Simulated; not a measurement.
# Ti6S: the cost of one run

Program: an electronic-structure code. Level of theory: DFT PBE, scalar-relativistic, plane waves, PAW. These are calculated values, not measurements.

1 further run of the same task is left out (set aside as unsound or not needed).

## 1. The starting structure

It takes space group P6/mmm (No. 191, hexagonal). Conventional cell: a = 4.579 Å, b = 4.579 Å, c = 2.832 Å, α = 90.00°, β = 90.00°, γ = 120.00°. Ti (site symmetry 6/mmm) has 14 Ti at 2.83 to 3.00 Å as nearest neighbours. Ti (site symmetry -6m2) is surrounded by 11 Ti at 2.64 to 3.00 Å.

Structure file:

```xyz
3
Lattice="4.5793 0.0000 0.0000 -2.2897 3.9658 0.0000 0.0000 0.0000 2.8320" Properties=species:S:1:pos:R:3 pbc="T T T"
Ti    0.0000    0.0000    0.0000
Ti    0.0000    2.6439    1.4160
Ti    2.2897    1.3219    1.4160
```

It goes back to an entry of the Materials Project, which need not be the stable form.

This cell was relaxed beforehand with the same method: volume 17.14 Å³/atom, gap on the mesh none (metal).

## 4. Plan of the scan

Atoms count from 1 in the order of the input.

S is moved over the surface cell; relaxed at each place: the height of the adsorbate's atoms; substrate rigid; the origin of the map has the adsorbate above Ti6.

First coordinate, position of S7 along the first surface vector, from above Ti6: 6 values from 0.000 to 0.833, periodic. Second coordinate, position of S7 along the second surface vector, from above Ti6: 10 values from 0.0 to 0.9, periodic.

Relaxed at each point: the height of the adsorbate's atoms; substrate rigid. Points are written as (first, second).

The two vectors of the plane (Å): (2.832, 0.000, 0.000); (0.000, 4.579, 0.000).

(The set-up runs are not shown.)

## 5. Grid point (0/6, 0/10) of the map's two axes

Contents of input.yaml:

```yaml
crystal:
  lattice:
    - [2.831972786, 0.0, 0.0]
    - [0.0, 4.579347338, 0.0]
    - [0.0, 0.0, 22.0506909065]
  atoms:
    - { symbol: Ti, position: [0.5, 0.0, 0.1814002118] }
    - { symbol: Ti, position: [0.0, 0.5, 0.241350429] }
    - { symbol: Ti, position: [0.5, 0.0, 0.3013006462] }
    - { symbol: Ti, position: [0.5, 0.5, 0.3625816208] }
    - { symbol: Ti, position: [0.0, 0.0, 0.4208167734] }
    - { symbol: Ti, position: [0.5, 0.5, 0.4784743912] }
    - { symbol: S, position: [0.5, 0.5, 0.599105532] }
basis:
  ecutwfc: 420
kpoints:
  mp_grid: { grid: [9, 6, 1] }
hamiltonian:
  xc: pbe
  pseudopotentials: { kind: paw, paw: { folder: soft_1 } }
scf:
  occupations: { method: gaussian, width: 0.1 }
output:
  forces: true
  eigenvalues: true
relax:
  adjacent_minimum: "off"
  f_tol: 0.025
  max_steps: 16
  constraints: [{ sites: [0, 1, 2, 3, 4, 5] }, { sites: [6], fix: xy }]
efield:
  axis: 3
  dipole_correction: true
  ramp_width: 0.04
```

Run with:

```
$ dft run input.yaml --threads 2 --pin off --max-ram 6144MiB --backend cpu --events-out ev --progress --plain --runs-dir out
```

Q: Estimate wall time and peak memory on 2 threads of Intel Xeon 6975P-C (Granite Rapids), shared host.

About 42 s, with a peak of 0.66 GiB.
